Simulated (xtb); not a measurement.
# doublet C2H5AlClN− at GFN2-xTB (ddCOSMO ch2cl2)

We compute a structure relaxation of doublet C2H5AlClN−. 

The calculation is run with xtb 6.7.1.

7 further runs of the same task are left out: 1 that didn't finish, 6 set aside as unsound or not needed.

### 1 Starting point

C2H5AlClN− has 10 atoms, charge -1, and is taken as a doublet. SMILES of the parent species: `NC(Cl)=[CH][AlH2]`. Geometry: optimised at GFN2-xTB. This is one conformer, not always the lowest. The run starts from this shape.

Bond lengths: N1–C2 1.371 Å, C2–Cl3 1.771 Å, C2–C4 1.337 Å, Cl3–Al5 2.305 Å, C4–Al5 1.992 Å, N1–H6 1.008 Å, N1–H7 1.009 Å, C4–H8 1.085 Å, Al5–H9 1.556 Å, Al5–H10 1.554 Å. Some angles: N1–C2–Cl3 112.4°, N1–C2–C4 132.8°, Cl3–C2–C4 114.7°, C2–Cl3–Al5 74.6°, C2–C4–Al5 95.7°, Cl3–Al5–C4 75.0°, C2–N1–H6 117.7°, C2–N1–H7 114.7°, C2–C4–H8 115.7°, Al5–C4–H8 148.6°.

### 2 A structure relaxation at GFN2-xTB (ddCOSMO ch2cl2)

Contents of geom.xyz:

```xyz
10

N     -0.07529000    -0.38202600     1.93089700
C      0.00686400    -0.11222300     0.58874600
Cl    -0.38632800     1.57394300     0.21449500
C      0.38904200    -0.84282100    -0.46317000
Al     0.14726800     0.60687600    -1.80848200
H     -0.68772300     0.19329200     2.48797600
H     -0.09290000    -1.36382200     2.16273400
H      0.63780000    -1.87703600    -0.25139400
H     -1.20778000     0.69149700    -2.56843200
H      1.35204600     1.46122000    -2.29057000
```

Started as:

```bash
xtb geom.xyz --cosmo ch2cl2 -o tight --gfn 2 -c -1 -u 1 > geom.out
```

The log of the run:

```text
* xtb version 6.7.1
   ID    Z sym.   atoms
    1    7 N      1
    2    6 C      2, 4
    3   17 Cl     3
    4   13 Al     5
    5    1 H      6-10

           -------------------------------------------------
          |                Calculation Setup                |
           -------------------------------------------------

          program call               : xtb geom.xyz --cosmo ch2cl2 -o tight --gfn 2 -c -1 -u 1
          coordinate file            : geom.xyz
          omp threads                :                     1

molecular fragmentation (1/2 indicates fragments):
1111111112
# atoms in fragment 1/2:     9     1
 fragment masses (1/2) :      104.49        1.01
CMA distance (Bohr)    :   5.250
constraining FC (au)   :  0.0500

           -------------------------------------------------
          |                 G F N 2 - x T B                 |
           -------------------------------------------------

      * Hamiltonian:
        H0-scaling (s, p, d)           1.850000    2.230000    2.230000
        zeta-weighting                 0.500000
      * Dispersion:
        s8                             2.700000
        a1                             0.520000
        a2                             5.000000
        s9                             5.000000
      * Repulsion:
        kExp                           1.500000    1.000000
        rExp                           1.000000
      * Coulomb:
        alpha                          2.000000
        third order                    shell-resolved
        anisotropic                    true
        a3                             3.000000
        a5                             4.000000
        cn-shift                       1.200000
        cn-exp                         4.000000
        max-rad                        5.000000

      * Solvation model:               COSMO
        Solvent                        ch2cl2
        Parameter file                 internal GFN2-xTB/ALPB+COSMO
        Dielectric constant                8.9300E+00
        Reference state                gsolv [1 M gas/solution]
        Free energy shift                  0.0000E+00 Eh       0.0000E+00 kcal/mol
        Temperature                        2.9815E+02 K
        Density                            1.3300E+00 kg/L
        Solvent mass                       8.4930E+01 g/mol
        vdW Radii scaling                  1.0000E+00
        Surface tension                    1.0000E-05 Eh       1.5569E+01 dyn/cm
        Grid points                               230 per atom

          ...................................................
          :                      SETUP                      :
          :.................................................:
          :  # basis functions                  37          :
          :  # atomic orbitals                  35          :
          :  # shells                           17          :
          :  # electrons                        29          :
          :  max. iterations                   250          :
          :  Hamiltonian                  GFN2-xTB          :
          :  restarted?                      false          :
          :  GBSA solvation                   true          :
          :  PC potential                    false          :
          :  electronic temp.          300.0000000     K    :
          :  accuracy                    1.0000000          :
          :  -> integral cutoff          0.2500000E+02      :
          :  -> integral neglect         0.1000000E-07      :
          :  -> SCF convergence          0.1000000E-05 Eh   :
          :  -> wf. convergence          0.1000000E-03 e    :
          :  Broyden damping             0.4000000          :
          :  net charge                         -1          :
          :  unpaired electrons                  1          :
          ...................................................

 iter      E             dE          RMSdq      gap      omega  full diag
   1    -15.3661096 -0.153661E+02  0.100E+01    0.90       0.0  T
   2    -15.5516918 -0.185582E+00  0.114E+01    0.18       1.0  T
   3    -15.6629257 -0.111234E+00  0.104E+01    0.10       1.0  T
[... 18 lines of this table left out ...]
  22    -15.7124331 -0.384751E-06  0.177E-04    0.06     178.4  T

   *** convergence criteria satisfied after 22 iterations ***

         #    Occupation            Energy/Eh            Energy/eV
      -------------------------------------------------------------
         1        2.0000           -1.0434434             -28.3935
       ...           ...                  ...                  ...
         9        2.0000           -0.4153087             -11.3011
        10        2.0000           -0.3971669             -10.8075
        11        2.0000           -0.3917346             -10.6596
[... 8 lines of this table left out ...]
        20                         -0.0344844              -0.9384
       ...                                ...                  ...
        35                          1.0023040              27.2741
      -------------------------------------------------------------
                  HL-Gap            0.0022933 Eh            0.0624 eV
             Fermi-level           -0.1764435 Eh           -4.8013 eV

[... 12 lines left out ...]
         :: total energy             -15.561407496012 Eh    ::
[... 46 lines left out ...]
          :   grad. convergence          0.8000000E-03 Eh/α :
[... 43 lines left out ...]
 * total energy  :   -15.5781599 Eh     change       -0.1675243E-01 Eh
[... 33 lines left out ...]
 * total energy  :   -15.5882528 Eh     change       -0.5078901E-02 Eh
[... 33 lines left out ...]
 * total energy  :   -15.5968238 Eh     change       -0.3414859E-02 Eh
[... 33 lines left out ...]
 * total energy  :   -15.6131462 Eh     change       -0.9692276E-02 Eh
[... 33 lines left out ...]
 * total energy  :   -15.6341239 Eh     change       -0.8735750E-02 Eh
[... 33 lines left out ...]
 * total energy  :   -15.6595347 Eh     change       -0.1337201E-01 Eh
[... 33 lines left out ...]
 * total energy  :   -15.6724224 Eh     change       -0.6089757E-02 Eh
[... 33 lines left out ...]
 * total energy  :   -15.6761866 Eh     change       -0.1508005E-02 Eh
[... 33 lines left out ...]
 * total energy  :   -15.6775351 Eh     change       -0.8683073E-03 Eh
[... 33 lines left out ...]
 * total energy  :   -15.6785696 Eh     change       -0.6041173E-03 Eh
[... 44 lines left out ...]
 * total energy  :   -15.6799815 Eh     change       -0.8013047E-03 Eh
[... 33 lines left out ...]
 * total energy  :   -15.6810880 Eh     change       -0.6177049E-03 Eh
[... 33 lines left out ...]
 * total energy  :   -15.6815355 Eh     change       -0.1647237E-03 Eh
[... 33 lines left out ...]
 * total energy  :   -15.6817188 Eh     change       -0.7802229E-04 Eh
[... 33 lines left out ...]
 * total energy  :   -15.6819549 Eh     change       -0.8228687E-04 Eh
[... 33 lines left out ...]
 * total energy  :   -15.6822097 Eh     change       -0.1689583E-03 Eh
[... 33 lines left out ...]
 * total energy  :   -15.6824111 Eh     change       -0.5891834E-04 Eh
[... 33 lines left out ...]
 * total energy  :   -15.6824556 Eh     change       -0.1918130E-04 Eh
[... 33 lines left out ...]
 * total energy  :   -15.6824759 Eh     change       -0.9416752E-05 Eh
[... 33 lines left out ...]
 * total energy  :   -15.6824872 Eh     change       -0.4287208E-05 Eh
[... 33 lines left out ...]
 * total energy  :   -15.6824932 Eh     change       -0.4638980E-05 Eh
[... 44 lines left out ...]
 * total energy  :   -15.6825023 Eh     change       -0.2240272E-05 Eh
[... 21 lines left out ...]
   *** GEOMETRY OPTIMIZATION CONVERGED AFTER 45 ITERATIONS ***
[... 18 lines left out ...]
 final structure:
[... 63 lines left out ...]
          :  -> SCF convergence          0.1000000E-05 Eh   :
[... 11 lines left out ...]
   *** convergence criteria satisfied after 3 iterations ***
[... 25 lines left out ...]
         :::::::::::::::::::::::::::::::::::::::::::::::::::::
         ::                     SUMMARY                     ::
         :::::::::::::::::::::::::::::::::::::::::::::::::::::
         :: total energy             -15.682502934616 Eh    ::
         :: total w/o Gsasa/hb       -15.659026783264 Eh    ::
         :: gradient norm              0.000318277547 Eh/a0 ::
         :: HOMO-LUMO gap              3.203603237473 eV    ::
         ::.................................................::
         :: SCC energy               -15.837312685119 Eh    ::
         :: -> isotropic ES            0.172089372923 Eh    ::
         :: -> anisotropic ES          0.001573851475 Eh    ::
         :: -> anisotropic XC         -0.002543470285 Eh    ::
         :: -> dispersion             -0.009562415084 Eh    ::
         :: -> Gsolv                  -0.125633119457 Eh    ::
         ::    -> Gelec               -0.102156968105 Eh    ::
         ::    -> Gsasa               -0.023476151353 Eh    ::
         ::    -> Ghb                  0.000000000000 Eh    ::
         ::    -> Gshift               0.000000000000 Eh    ::
         :: repulsion energy           0.154809750503 Eh    ::
         :: add. restraining           0.000000000000 Eh    ::
         :: total charge              -1.000000000000 e     ::
         :::::::::::::::::::::::::::::::::::::::::::::::::::::

           -------------------------------------------------
          |                Property Printout                |
           -------------------------------------------------

    * Orbital Energies and Occupations

         #    Occupation            Energy/Eh            Energy/eV
      -------------------------------------------------------------
         1        2.0000           -1.0284450             -27.9854
       ...           ...                  ...                  ...
         3        2.0000           -0.5736650             -15.6102
         4        2.0000           -0.5293409             -14.4041
         5        2.0000           -0.5162643             -14.0483
[... 20 lines of this table left out ...]
        26                          0.1119879               3.0473
       ...                                ...                  ...
        35                          1.1376597              30.9573
      -------------------------------------------------------------
                  HL-Gap            0.1177303 Eh            3.2036 eV
             Fermi-level           -0.2661664 Eh           -7.2428 eV

     #   Z          covCN         q      C6AA      α(0)
     1   7 N        2.631    -0.261    26.768     7.684
     2   6 C        2.678    -0.017    28.407     8.722
     3  17 Cl       0.767    -0.435   113.234    16.278
[... 6 lines of this table left out ...]
    10   1 H        0.849    -0.370    39.867     9.895

 Mol. C6AA /au·bohr⁶  :       2722.802712
 Mol. C8AA /au·bohr⁸  :      90428.788457
 Mol. α(0) /au        :         86.949571

Wiberg/Mayer (AO) data.
largest (>0.10) Wiberg bond orders for each atom

 ---------------------------------------------------------------------------
     #   Z sym  total        # sym  WBO       # sym  WBO       # sym  WBO
 ---------------------------------------------------------------------------
     1   7 N    3.264 --     2 C    1.212     6 H    0.945     7 H    0.934
                             4 C    0.118
     2   6 C    3.773 --     4 C    1.956     1 N    1.212     5 Al   0.530
     3  17 Cl   1.026 --     5 Al   0.957
     4   6 C    3.859 --     2 C    1.956     8 H    0.921     5 Al   0.760
                             1 N    0.118
     5  13 Al   3.902 --     3 Cl   0.957     9 H    0.797    10 H    0.778
                             4 C    0.760     2 C    0.530
     6   1 H    0.968 --     1 N    0.945
     7   1 H    0.967 --     1 N    0.934
     8   1 H    0.995 --     4 C    0.921
     9   1 H    0.880 --     5 Al   0.797
    10   1 H    0.863 --     5 Al   0.778
 ---------------------------------------------------------------------------

Topologies differ in total number of bonds
Writing topology from bond orders to xtbtopo.mol

molecular dipole:
                 x           y           z       tot (Debye)
 q only:       -0.432      -2.885       3.407
   full:       -0.448      -3.191       3.262      11.655
molecular quadrupole (traceless):
                xx          xy          yy          xz          yz          zz
 q only:        7.338      -1.982      -7.154      -0.684       7.432      -0.185
  q+dip:        9.151      -5.219     -12.370      -1.149       4.892       3.219
   full:        7.739      -4.166     -10.950      -0.227       6.030       3.211

           -------------------------------------------------
          |                Geometry Summary                 |
           -------------------------------------------------

      molecular mass/u    :      105.5023549
   center of mass at/Å    :        0.1599004       0.8159035      -0.1828797
  moments of inertia/u·Å² :        0.9500939E+02   0.2831025E+03   0.3401003E+03
rotational constants/cm⁻¹ :        0.1774312E+00   0.5954604E-01   0.4956666E-01

 * 6 selected distances

     #   Z          #   Z                                           value/Å
     1   7 N        2   6 C                                       1.3690563
     2   6 C        4   6 C                                       1.3104368
     3  17 Cl       5  13 Al                                      2.1076812 (max)
     1   7 N        6   1 H                                       1.0109119 (min)
     1   7 N        7   1 H                                       1.0146244
     4   6 C        8   1 H                                       1.0848914

 * 5 distinct bonds (by element types)

   Z      Z             #   av. dist./Å        max./Å        min./Å
   1 H    6 C           1     1.0848914     1.0848914     1.0848914
   6 C    6 C           1     1.3104368     1.3104368     1.3104368
   1 H    7 N           2     1.0127681     1.0146244     1.0109119
   6 C    7 N           1     1.3690563     1.3690563     1.3690563
  13 Al  17 Cl          1     2.1076812     2.1076812     2.1076812

optimized geometry written to: xtbopt.xyz

           -------------------------------------------------
          | TOTAL ENERGY              -15.682502934616 Eh   |
          | GRADIENT NORM               0.000318277547 Eh/α |
          | HOMO-LUMO GAP               3.203603237473 eV   |
           -------------------------------------------------

------------------------------------------------------------------------
------------------------------------------------------------------------
 total:
 * wall-time:     0 d,  0 h,  0 min,  4.618 sec
 *  cpu-time:     0 d,  0 h,  0 min,  4.617 sec
 * ratio c/w:     1.000 speedup
 SCF:
 * wall-time:     0 d,  0 h,  0 min,  0.207 sec
 *  cpu-time:     0 d,  0 h,  0 min,  0.207 sec
 * ratio c/w:     1.000 speedup
 ANC optimizer:
 * wall-time:     0 d,  0 h,  0 min,  4.401 sec
 *  cpu-time:     0 d,  0 h,  0 min,  4.400 sec
 * ratio c/w:     1.000 speedup
```

Standard error:

```text
normal termination of xtb
```

Run time: 4.7 s. Hardware: 1 thread of Intel Xeon Platinum 8259CL at 2.50GHz (Skylake/Cascade Lake), shared host.

The path in brief:

| step | energy from the first frame kept (eV) |
| --- | --- |
| 0 | 0.0000 |
| 2 | -0.5923 |
| 4 | -0.8708 |
| 6 | -1.1441 |
| 8 | -1.7410 |
| 10 | -2.3063 |
| 12 | -2.8552 |
| 14 | -3.0823 |
| 16 | -3.1364 |
| 18 | -3.1717 |
| 20 | -3.2048 |
| 22 | -3.2399 |
| 24 | -3.2644 |
| 26 | -3.2717 |
| 28 | -3.2780 |
| 30 | -3.2826 |
| 32 | -3.2911 |
| 34 | -3.2934 |
| 36 | -3.2942 |
| 38 | -3.2946 |
| 40 | -3.2948 |
| 42 | -3.2951 |
| 44 | -3.2952 |

After the run. Bond lengths: N1–C2 1.369 Å, C2–C4 1.310 Å, Cl3–Al5 2.108 Å, C4–Al5 2.037 Å, N1–H6 1.011 Å, N1–H7 1.015 Å, C4–H8 1.085 Å, Al5–H9 1.632 Å, Al5–H10 1.638 Å. Some angles: N1–C2–C4 141.3°, C2–C4–Al5 77.1°, Cl3–Al5–C4 116.5°, C2–N1–H6 114.3°, C2–N1–H7 114.5°, C2–C4–H8 130.2°, Al5–C4–H8 150.8°, Cl3–Al5–H9 103.9°, Cl3–Al5–H10 101.2°, C4–Al5–H9 121.6°.

### 3 Results

Level: GFN2-xTB (ddCOSMO ch2cl2).

| quantity | value |
| --- | --- |
| total energy at the end | -15.68250 Eh |
| HOMO energy (partly filled) | -7.55 eV |
| LUMO energy | -4.35 eV |
| dispersion energy | -25.11 kJ/mol |
| solvent term in the energy | -329.8 kJ/mol |
| mean polarisability (D4 model) | 86.9 bohr³ |

What this shows: At the final geometry: Bond lengths: N1–C2 1.369 Å, C2–C4 1.310 Å, Cl3–Al5 2.108 Å, C4–Al5 2.037 Å, N1–H6 1.011 Å, N1–H7 1.015 Å, C4–H8 1.085 Å, Al5–H9 1.632 Å, Al5–H10 1.638 Å. Some angles: N1–C2–C4 141.3°, C2–C4–Al5 77.1°, Cl3–Al5–C4 116.5°, C2–N1–H6 114.3°, C2–N1–H7 114.5°, C2–C4–H8 130.2°, Al5–C4–H8 150.8°, Cl3–Al5–H9 103.9°, Cl3–Al5–H10 101.2°, C4–Al5–H9 121.6°. The optimisation took 45 steps and changed the energy by -3.295 eV. Bonds broke or formed on the way.
